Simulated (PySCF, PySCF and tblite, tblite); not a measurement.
# C₇H₆O₃: telling isomers apart by computed NMR, part 4 of 4

PySCF and tblite. Atoms count from 0.

## 18. The ensemble, isomer C: properties at PBE0/pcSseg-1 in water

Job settings and geometry (Å):

```
{"job": {"study": "conf", "smiles": "CC(=O)c1cccc(=O)o1", "search": {"seed": 312, "n_embed": 60, "ff_keep": 14, "window": 2.5, "nmax": 3, "temps": [250, 298.15, 350], "t_ref": 298.15, "order": 0.001}, "level": {"nmr": {"xc": "PBE0", "basis": "pcSseg-1", "solvent": "water"}, "sp": {"xc": "OLYP", "basis": "pcseg-1", "solvent": "water"}, "alter": {"geometry": "GFN1-xTB"}, "change": "PBE0/pcSseg-1; solvent water; energies OLYP/pcseg-1; GFN1-xTB geometries"}, "kind": "conf"}, "charge": 0, "multiplicity": 1}
C      2.573389     0.634626     0.131784
C      1.714055    -0.594846     0.102549
O      2.138716    -1.721203     0.142822
C      0.238718    -0.349617     0.017313
C     -0.677247    -1.350550    -0.017376
C     -2.056092    -1.008267    -0.098233
C     -2.419780     0.294249    -0.138325
C     -1.436175     1.367172    -0.101175
O     -1.675336     2.542564    -0.132576
O     -0.120491     0.943646    -0.022513
H      2.294782     1.250622     0.986293
H      2.396187     1.220915    -0.769424
H      3.622189     0.355213     0.196929
H     -0.348864    -2.380841     0.016671
H     -2.796751    -1.800097    -0.126429
H     -3.454899     0.605358    -0.199721
```

Standard output:

```text
conformer  sym    E(xTB)   E(DFT)   G(298.15 K)  weight  dipole/D
    1     Cs      0.000    0.000    0.000   1.0000    2.861

mean shielding (ppm) by class
class atoms           250 K   298.15 K      350 K
  0 C  0            157.046    157.046    157.046
  1 C  1            -13.979    -13.979    -13.979
  2 O  2           -264.498   -264.498   -264.498
  3 C  3             24.397     24.397     24.397
  4 C  4             71.886     71.886     71.886
  5 C  5             33.218     33.218     33.218
  6 C  6             56.087     56.087     56.087
  7 C  7             22.253     22.253     22.253
  8 O  8            -39.576    -39.576    -39.576
  9 O  9             38.472     38.472     38.472
 10 H  10,11,12      28.855     28.855     28.855
 11 H  13            24.143     24.143     24.143
 12 H  14            23.408     23.408     23.408
 13 H  15            24.632     24.632     24.632
```

Run time: 59 s. Hardware: 1 thread of Intel Xeon Platinum 8259CL at 2.50GHz, shared host. This counts the runs that the step sums up.

Against the first level, at 298 K (shieldings, ppm; largest changes first):

| atoms | PBE0/pcSseg-1 in tetrahydrofuran | PBE0/pcSseg-1 in water | change |
| --- | --- | --- | --- |
| O8 | -52.1 | -39.6 | +12.6 |
| O2 | -271.9 | -264.5 | +7.4 |
| C6 | 57.5 | 56.1 | -1.4 |
| O9 | 39.5 | 38.5 | -1.1 |
| C5 | 34.2 | 33.2 | -1.0 |
| C4 | 72.5 | 71.9 | -0.7 |
| C0 | 157.6 | 157.0 | -0.6 |
| C3 | 23.9 | 24.4 | +0.5 |
| H14 | 23.61 | 23.41 | -0.20 |
| C1 | -13.8 | -14.0 | -0.1 |

Weights: from PBE0/pcSseg-1 in tetrahydrofuran energies 1: 100 %; from OLYP/pcseg-1 in water energies 1: 100 % (with a dispersion term where the level has one and the same thermal terms, so they don't follow from the SCF energies alone). Times: 42 s and 59 s.

## 19. Shieldings, isomer C, conformer 1: PBE0/pcSseg-1 in water

Job settings and geometry (Å):

```
{"job": {"xc": "PBE0", "basis": "pcSseg-1", "solvent": "water", "grid": 0, "kind": "nmr", "pop": false}, "charge": 0, "multiplicity": 1}
C      2.568574     0.626926     0.131814
C      1.707460    -0.596492     0.101976
O      2.122925    -1.729576     0.141396
C      0.236157    -0.331236     0.016886
C     -0.672945    -1.340662    -0.017296
C     -2.051254    -1.010450    -0.097817
C     -2.422329     0.289361    -0.138108
C     -1.440521     1.357691    -0.101262
O     -1.670839     2.537592    -0.132876
O     -0.118812     0.960348    -0.022426
H      2.292130     1.246413     0.982770
H      2.394496     1.216202    -0.766422
H      3.615507     0.345495     0.197629
H     -0.330567    -2.360877     0.016800
H     -2.784938    -1.802212    -0.125240
H     -3.452642     0.600420    -0.199235
```

Standard output:

```text
final grid: 14584 points
cycle   1  E = -495.0919973283  dE =  2.061e+00  |g| = 1.131e+00  |ddm| = 3.897e+00
cycle   2  E = -494.4246164793  dE =  6.674e-01  |g| = 2.182e+00  |ddm| = 3.325e+00
cycle   3  E = -495.3205325748  dE = -8.959e-01  |g| = 2.554e-01  |ddm| = 2.539e+00
cycle   4  E = -495.3315436363  dE = -1.101e-02  |g| = 1.136e-01  |ddm| = 2.572e-01
cycle   5  E = -495.3335391025  dE = -1.995e-03  |g| = 3.370e-02  |ddm| = 8.094e-02
cycle   6  E = -495.3337702326  dE = -2.311e-04  |g| = 9.495e-03  |ddm| = 3.047e-02
cycle   7  E = -495.3337876316  dE = -1.740e-05  |g| = 3.442e-03  |ddm| = 9.942e-03
cycle   8  E = -495.3337896667  dE = -2.035e-06  |g| = 9.058e-04  |ddm| = 3.719e-03
cycle   9  E = -495.3337898066  dE = -1.399e-07  |g| = 3.822e-04  |ddm| = 1.118e-03
cycle  10  E = -495.3337898362  dE = -2.960e-08  |g| = 1.396e-04  |ddm| = 4.602e-04
cycle  11  E = -495.3337898405  dE = -4.240e-09  |g| = 4.823e-05  |ddm| = 1.575e-04
cycle  12  E = -495.3337898409  dE = -4.369e-10  |g| = 1.091e-05  |ddm| = 4.361e-05
converged SCF energy = -495.3337898409

GIAO shielding tensors (ppm)
atom      isotropic    diamagn.    paramagn.     s11        s22        s33       span
  0 C      157.835     251.778     -93.943    134.027    151.113    188.366     54.339
  1 C      -14.425     247.545    -261.970   -109.555    -29.156     95.435    204.991
  2 O     -263.306     401.299    -664.606   -792.722   -354.844    357.647   1150.369
  3 C       24.103     258.410    -234.308    -66.358     37.647    101.019    167.377
  4 C       72.040     255.192    -183.152    -28.292     56.742    187.671    215.963
  5 C       33.607     252.746    -219.139    -88.465     16.343    172.943    261.408
  6 C       57.423     257.221    -199.798    -39.240     60.040    151.468    190.709
  7 C       21.615     243.758    -222.143    -76.744     70.180     71.410    148.154
  8 O      -43.094     399.865    -442.959   -259.810   -146.273    276.802    536.612
  9 O       40.091     408.314    -368.223   -146.953     20.348    246.878    393.831
 10 H       28.603      29.620      -1.016     24.655     29.028     32.126      7.471
 11 H       28.618      29.598      -0.980     24.685     29.006     32.165      7.480
 12 H       29.352      26.947       2.405     25.592     27.724     34.740      9.147
 13 H       24.146      32.855      -8.709     21.169     24.302     26.968      5.799
 14 H       23.461      28.849      -5.388     21.351     22.705     26.328      4.977
 15 H       24.655      28.737      -4.082     21.865     24.257     27.844      5.979
```

Run time: 23 s. Hardware: 1 thread of Intel Xeon Platinum 8259CL at 2.50GHz, shared host; peak memory 1.1 GiB.

Key values: HOMO -7.23 eV, LUMO -2.61 eV; dipole 3.09 D.

The input is unsound on purpose (integration grid far too coarse), so these values are not to be used.

## 20. The ensemble, isomer C: properties at PBE0/pcSseg-1 in water (faulty)

Job settings and geometry (Å):

```
{"job": {"study": "conf", "smiles": "CC(=O)c1cccc(=O)o1", "search": {"seed": 312, "n_embed": 60, "ff_keep": 14, "window": 2.5, "nmax": 3, "temps": [250, 298.15, 350], "t_ref": 298.15, "order": 0.001}, "level": {"nmr": {"xc": "PBE0", "basis": "pcSseg-1", "solvent": "water", "grid": 0}, "change": "integration grid far too coarse"}, "kind": "conf"}, "charge": 0, "multiplicity": 1}
C      2.568574     0.626926     0.131814
C      1.707460    -0.596492     0.101976
O      2.122925    -1.729576     0.141396
C      0.236157    -0.331236     0.016886
C     -0.672945    -1.340662    -0.017296
C     -2.051254    -1.010450    -0.097817
C     -2.422329     0.289361    -0.138108
C     -1.440521     1.357691    -0.101262
O     -1.670839     2.537592    -0.132876
O     -0.118812     0.960348    -0.022426
H      2.292130     1.246413     0.982770
H      2.394496     1.216202    -0.766422
H      3.615507     0.345495     0.197629
H     -0.330567    -2.360877     0.016800
H     -2.784938    -1.802212    -0.125240
H     -3.452642     0.600420    -0.199235
```

Standard output:

```text
conformer  sym    E(xTB)   E(DFT)   G(298.15 K)  weight  dipole/D
    1     Cs      0.000    0.000    0.000   1.0000    3.090

mean shielding (ppm) by class
class atoms           250 K   298.15 K      350 K
  0 C  0            157.835    157.835    157.835
  1 C  1            -14.425    -14.425    -14.425
  2 O  2           -263.306   -263.306   -263.306
  3 C  3             24.103     24.103     24.103
  4 C  4              72.04      72.04      72.04
  5 C  5             33.607     33.607     33.607
  6 C  6             57.423     57.423     57.423
  7 C  7             21.615     21.615     21.615
  8 O  8            -43.094    -43.094    -43.094
  9 O  9             40.091     40.091     40.091
 10 H  10,11,12      28.858     28.858     28.858
 11 H  13            24.146     24.146     24.146
 12 H  14            23.461     23.461     23.461
 13 H  15            24.655     24.655     24.655
```

Run time: 23 s. Hardware: 1 thread of Intel Xeon Platinum 8259CL at 2.50GHz, shared host. This counts the runs that the step sums up.

These numbers rest on a deliberate fault (integration grid far too coarse) and serve as a test alone.

Against the first level, at 298 K (shifts, ppm; largest changes first):

```
atoms  PBE0/pcSseg-1 in tetrahydrofuran  PBE0/pcSseg-1 in water (faulty)  change
   O8                             395.1                            387.4    -7.7
   O2                             614.9                            607.6    -7.3
   C5                             153.5                            154.3    +0.8
   C1                             201.5                            202.3    +0.8
   O9                             303.5                            304.2    +0.8
   C4                             115.1                            115.8    +0.7
   C7                             165.6                            166.3    +0.7
   C6                             130.2                            130.5    +0.3
  H14                              8.09                             8.23   +0.14
  H13                              7.44                             7.54   +0.10
```

Weights: from PBE0/pcSseg-1 in tetrahydrofuran energies 1: 100 %; from PBE0/pcSseg-1 in water energies 1: 100 % (with a dispersion term where the level has one and the same thermal terms, so they don't follow from the SCF energies alone). Times: 42 s and 23 s.

## 21. Assigning the signals

Job settings and geometry (Å):

```
{"job": {"study": "set", "relation": "regioisomers", "members": [{"smiles": "[CH3:1][C:2](=[O:3])[c:4]1[cH:5][cH:6][c:7](=[O:8])[o:9][cH:10]1"}, {"smiles": "[CH3:1][C:2](=[O:3])[c:4]1[cH:5][cH:6][o:7][c:8](=[O:9])[cH:10]1"}, {"smiles": "[CH3:1][C:2](=[O:3])[c:4]1[cH:5][cH:6][cH:7][c:8](=[O:9])[o:10]1"}, {"smiles": "[CH3:1][C:2](=[O:3])[c:4]1[cH:5][cH:6][cH:7][o:8][c:9]1=[O:10]"}], "charge": 0, "search": {"seed": 312, "n_embed": 60, "ff_keep": 14, "window": 2.5, "nmax": 3, "temps": [250, 298.15, 350], "t_ref": 298.15, "order": 0.001}, "level": {"nmr": {"xc": "PBE0", "basis": "pcSseg-1", "solvent": "tetrahydrofuran"}}, "dp4": {"C": [1.5, 10], "H": [0.12, 10]}, "second_levels": [{"nmr": {"xc": "PBE0", "basis": "pcSseg-1", "solvent": "water"}, "wide": true, "sp": {"xc": "OLYP", "basis": "pcseg-1", "solvent": "water"}, "alter": {"geometry": "GFN1-xTB"}, "change": "PBE0/pcSseg-1; solvent water; energies OLYP/pcseg-1; GFN1-xTB geometries"}, {"nmr": {"xc": "PBE0", "basis": "pcSseg-1", "solvent": "water", "grid": 0}, "bad": "integration grid far too coarse", "change": "integration grid far too coarse"}], "kind": "set"}, "charge": 0, "multiplicity": 1}
C     -2.487163     0.397036    -0.263247
C     -1.541008    -0.754674    -0.055486
O     -1.919480    -1.898647     0.043926
C     -0.096169    -0.419381     0.023336
C      0.444713     0.901059    -0.086287
C      1.779184     1.085929     0.000595
C      2.694048    -0.018185     0.203597
O      3.889753     0.046051     0.293377
O      2.099373    -1.275525     0.301580
C      0.795742    -1.432259     0.213470
H     -2.257375     0.906176    -1.196878
H     -2.395521     1.108960     0.554282
H     -3.505919     0.020964    -0.300166
H     -0.212852     1.742825    -0.237570
H      2.233144     2.060765    -0.076116
H      0.471931    -2.462150     0.306836
```

Standard output:

```text
isomer  G rel   conformers  SMILES
A     0.000      2   CC(=O)c1ccc(=O)oc1
B     2.219      2   CC(=O)c1ccoc(=O)c1
C     0.931      1   CC(=O)c1cccc(=O)o1
D     0.751      1   CC(=O)c1cccoc1=O

signals of isomer C at the second level: probabilities [0.0, 0.0, 1.0, 0.0]

signals of isomer C at the second level: probabilities [0.0, 0.0, 1.0, 0.0]
```

The 4 candidates (regioisomers), with energies and dipoles from their ensembles above, at 298 K; shieldings at PBE0/pcSseg-1 in tetrahydrofuran:

| isomer | SMILES | conformers | ΔE | ΔG | μ rms (D) |
| --- | --- | --- | --- | --- | --- |
| A | CC(=O)c1ccc(=O)oc1 | 2 | 0.00 | 0.00 | 4.28 |
| B | CC(=O)c1ccoc(=O)c1 | 2 | 2.50 | 2.22 | 3.81 |
| C | CC(=O)c1cccc(=O)o1 | 1 | 1.19 | 0.93 | 2.90 |
| D | CC(=O)c1cccoc1=O | 1 | 0.86 | 0.75 | 5.11 |

Energies in kcal/mol.

The signals of isomer C, computed at a second level (PBE0/pcSseg-1 in water on GFN1-xTB geometries), stand in for a spectrum. The test takes 7 C values, 6 H values (hydrogens on carbon alone). Each candidate's shieldings are matched to them as sorted lists by a straight-line fit, or by a shift alone where signals are few or close (slope 1; a small slope inflates the errors), and the errors are weighed by Student-t tails (C: width 1.5 ppm, H: width 0.12 ppm).

| candidate | C slope | C mean error | C largest | H slope | H mean error | H largest | P(C) | P(H) | P(all) |
| --- | --- | --- | --- | --- | --- | --- | --- | --- | --- |
| A | 1.01 | 3.7 | 7.8 | 1.12 | 0.20 | 0.60 | 0.0 | 0.0 | 0.0 |
| B | 1.03 | 3.0 | 5.0 | 0.96 | 0.09 | 0.27 | 0.0 | 0.6 | 0.0 |
| C | 1.00 | 0.5 | 0.9 | 0.98 | 0.02 | 0.04 | 100.0 | 99.3 | 100.0 |
| D | 0.99 | 3.3 | 7.4 | 1.09 | 0.15 | 0.46 | 0.0 | 0.0 | 0.0 |

Errors in ppm, probabilities in per cent.

The signals of isomer C, computed at a second level (PBE0/pcSseg-1 in water), stand in for a spectrum. The test takes 7 C values, 6 H values (hydrogens on carbon alone). Each candidate's shieldings are matched to them as sorted lists by a straight-line fit, or by a shift alone where signals are few or close (slope 1; a small slope inflates the errors), and the errors are weighed by Student-t tails (C: width 1.5 ppm, H: width 0.12 ppm). That second level is unsound on purpose: integration grid far too coarse.

| candidate | C slope | C mean error | C largest | H slope | H mean error | H largest | P(C) | P(H) | P(all) |
| --- | --- | --- | --- | --- | --- | --- | --- | --- | --- |
| A | 1.00 | 3.5 | 6.8 | 1.13 | 0.20 | 0.60 | 0.0 | 0.0 | 0.0 |
| B | 1.03 | 2.7 | 5.2 | 0.96 | 0.10 | 0.29 | 0.0 | 0.3 | 0.0 |
| C | 1.00 | 0.2 | 0.6 | 0.99 | 0.01 | 0.02 | 100.0 | 99.7 | 100.0 |
| D | 0.99 | 3.1 | 6.3 | 1.10 | 0.15 | 0.46 | 0.0 | 0.0 | 0.0 |

Errors in ppm, probabilities in per cent.

## 22. Results

The summary covers parts 1 to 4.

```
                                                             quantity                                                 value
                                                 conformers, isomer A   2; the first in weight is no. 2 (Cs), 83 % at 298 K
                                    root-mean-square dipole, isomer A                                                4.28 D
averaged $^{13}$C shifts, isomer A (PBE0/pcSseg-1 in tetrahydrofuran)    200.3, 171.0, 166.1, 151.9, 123.7, 121.1, 29.0 ppm
 averaged $^{1}$H shifts, isomer A (PBE0/pcSseg-1 in tetrahydrofuran)                            8.77, 8.43, 6.66, 2.62 ppm
                                                 conformers, isomer B   2; the first in weight is no. 1 (Cs), 85 % at 298 K
                                    root-mean-square dipole, isomer B                                                3.81 D
averaged $^{13}$C shifts, isomer B (PBE0/pcSseg-1 in tetrahydrofuran)    206.2, 169.0, 163.6, 153.5, 125.3, 109.1, 30.2 ppm
 averaged $^{1}$H shifts, isomer B (PBE0/pcSseg-1 in tetrahydrofuran)                            8.09, 7.07, 7.05, 2.80 ppm
                                                 conformers, isomer C  1; the first in weight is no. 1 (Cs), 100 % at 298 K
                                    root-mean-square dipole, isomer C                                                2.90 D
averaged $^{13}$C shifts, isomer C (PBE0/pcSseg-1 in tetrahydrofuran)    201.5, 165.6, 163.8, 153.5, 130.2, 115.1, 30.1 ppm
 averaged $^{1}$H shifts, isomer C (PBE0/pcSseg-1 in tetrahydrofuran)                            8.09, 7.44, 6.94, 2.78 ppm
                                                 conformers, isomer D  1; the first in weight is no. 1 (Cs), 100 % at 298 K
                                    root-mean-square dipole, isomer D                                                5.11 D
averaged $^{13}$C shifts, isomer D (PBE0/pcSseg-1 in tetrahydrofuran)    202.8, 170.1, 167.3, 159.5, 126.1, 113.9, 35.9 ppm
 averaged $^{1}$H shifts, isomer D (PBE0/pcSseg-1 in tetrahydrofuran)                            8.92, 8.28, 6.95, 2.86 ppm
                                                lowest in free energy                                              isomer A
         signals of C (PBE0/pcSseg-1 in water on GFN1-xTB geometries)                                     best fit C, 100 %
                 signals of C (PBE0/pcSseg-1 in water), unsound level                                     best fit C, 100 %
```

In words: At 298 K conformer 2 holds 83 % of the ensemble for isomer A (87 % at 250 K, 79 % at 350 K). xTB puts no. 1 lowest, DFT no. 2. Among conformers of isomer A over 5 %, C0 differs by 2.4 ppm, while the average moves by 0.2 ppm from 250 to 350 K. At 298 K conformer 1 holds 85 % of the ensemble for isomer B (89 % at 250 K, 81 % at 350 K). Among conformers of isomer B over 5 %, C9 differs by 3.3 ppm, while the average moves by 0.2 ppm from 250 to 350 K. The search found one conformer for isomer C in the window, so the averages are its own values. The search found one conformer for isomer D in the window, so the averages are its own values. Going from PBE0/pcSseg-1 in tetrahydrofuran to PBE0/pcSseg-1 in water moves O8 of isomer C most, by 12.6 ppm of raw shielding (the geometries differ too). The level with a deliberate fault (integration grid far too coarse) differs from the sound values by up to 7.7 ppm; the change from PBE0/pcSseg-1 in tetrahydrofuran to PBE0/pcSseg-1 in water (faulty) is part of that gap. The test names the right isomer, C, with 100 %. The test names the right isomer, C, with 100 % on the faulty level. The stand-in spectrum is computed, so it shares conformers and some errors with the candidates; a measured one would test harder.
